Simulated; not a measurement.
# C₅H₄ClN: energies up the ladder

One table from this session's results is given with a row withheld; the runs are named, their logs left out.

Program: an electronic-structure code. Level of theory: the levels named in each step. These are calculated values, not measurements.

### The starting structure

Bond lengths: Cl1–C2 1.726 Å, C2–C3 1.387 Å, C3–C4 1.385 Å, C4–C5 1.387 Å, C5–N6 1.322 Å, C2–C7 1.390 Å, N6–C7 1.318 Å, C3–H8 1.079 Å, C4–H9 1.079 Å, C5–H10 1.081 Å, C7–H11 1.081 Å. Angles (14 of 16 angles, heavy atoms first): Cl1–C2–C3 120.4°, Cl1–C2–C7 120.5°, C3–C2–C7 119.1°, C2–C3–C4 118.1°, C3–C4–C5 118.5°, C4–C5–N6 123.1°, C5–N6–C7 118.9°, C2–C7–N6 122.4°, C2–C3–H8 120.5°, C4–C3–H8 121.4°, C3–C4–H9 120.7°, C5–C4–H9 120.9°, C4–C5–H10 121.4°, N6–C5–H10 115.5°.

As a file:

```xyz
11

Cl    2.1213    0.3289    0.1552
C     0.4169    0.0872    0.0329
C    -0.4461    1.1729   -0.0057
C    -1.8046    0.9232   -0.1103
C    -2.2323   -0.3952   -0.1665
N    -1.4049   -1.4253   -0.1265
C    -0.1102   -1.1978   -0.0311
H    -0.0616    2.1800    0.0449
H    -2.5122    1.7366   -0.1490
H    -3.2817   -0.6442   -0.2465
H     0.5305   -2.0683   -0.0051
```

The first run:

input.yaml reads:

```yaml
crystal:
  periodic: [false, false, false]
  atoms:
    - { symbol: Cl, position_ang: [2.12126, 0.32888, 0.15519] }
    - { symbol: C, position_ang: [0.41695, 0.08719, 0.03288] }
    - { symbol: C, position_ang: [-0.44608, 1.17293, -0.00568] }
    - { symbol: C, position_ang: [-1.80458, 0.9232, -0.11033] }
    - { symbol: C, position_ang: [-2.23231, -0.39521, -0.1665] }
    - { symbol: "N", position_ang: [-1.40494, -1.42527, -0.12649] }
    - { symbol: C, position_ang: [-0.1102, -1.1978, -0.03109] }
    - { symbol: H, position_ang: [-0.06155, 2.18001, 0.0449] }
    - { symbol: H, position_ang: [-2.51221, 1.73658, -0.14905] }
    - { symbol: H, position_ang: [-3.28168, -0.64421, -0.24652] }
    - { symbol: H, position_ang: [0.5305, -2.06828, -0.00511] }
basis:
  gaussian: { orbitals: def2-SVP }
hamiltonian:
  xc: pbe
  dispersion: d4
relax:
  f_tol: 0.03
  max_steps: 200
```

Run with:

```console
dft run input.yaml --threads 4 --pin off --max-ram 10240MiB --backend cpu --events-out ev --progress --plain --runs-dir out
```

Steps of the session up to this table: A rough first relaxation, PBE-D4/def2-SVP; Relaxation, PBE0-D4/def2-TZVPP; Frequencies, PBE0-D4/def2-TZVPP; Single point, PBE-D4/def2-TZVPP; Single point, r2SCAN-D4/def2-TZVPP; Single point, B3LYP-D4/def2-TZVPP; Single point, wB97M-V/def2-TZVPP; Single point, B2PLYP/def2-TZVPP; Single point, LDA/def2-TZVPP; Single point, PBE0-D4/def2-SVP; Single point, PBE-D4/def2-SVP; The cation of multiplicity 2 at the same geometry, PBE0-D4/def2-TZVPP; The cation of multiplicity 2 at the same geometry, PBE-D4/def2-TZVPP; The cation of multiplicity 2 at the same geometry, r2SCAN-D4/def2-TZVPP; The cation of multiplicity 2 at the same geometry, B3LYP-D4/def2-TZVPP; The cation of multiplicity 2 at the same geometry, wB97M-V/def2-TZVPP; The cation of multiplicity 2 at the same geometry, B2PLYP/def2-TZVPP.

One table of the session follows, with a row left open; its other results are not shown here.

It belongs to the step «Vertical ionisation energy». 

```
               level  vertical ionisation energy (eV)  from B2PLYP/def2-TZVPP (eV)
   PBE-D4/def2-TZVPP                            9.238                       -0.241
r2SCAN-D4/def2-TZVPP                                ?                            ?
 B3LYP-D4/def2-TZVPP                            9.453                       -0.025
  wB97M-V/def2-TZVPP                            9.489                       +0.010
   B2PLYP/def2-TZVPP                            9.479                       +0.000
```

**Question.** Estimate the row for r2SCAN-D4/def2-TZVPP.

As computed: vertical ionisation energy (eV): 9.338; from B2PLYP/def2-TZVPP (eV): -0.141. In the column «vertical ionisation energy (eV)» it lies between PBE-D4/def2-TZVPP (9.238) and B3LYP-D4/def2-TZVPP (9.453).

Run times: 17 timed runs behind this (inputs of 11 atoms) took 1.2 s to 6 min of wall time each (median 11 s), on 4 threads of Intel Xeon Platinum 8259CL (Skylake/Cascade Lake). Among them: PBE-D4/def2-SVP single point, 1.2 s; LDA/def2-TZVPP single point, 1.9 s; B3LYP-D4/def2-TZVPP single point, 4.9 s; r2SCAN-D4/def2-TZVPP single point, 4.9 s; wB97M-V/def2-TZVPP single point, 11 s; PBE0-D4/def2-TZVPP vibrational analysis, 6 min. The times give a sense of scale, and aren't a controlled comparison. The hosts were shared, so the times are rough. The program was a development build.
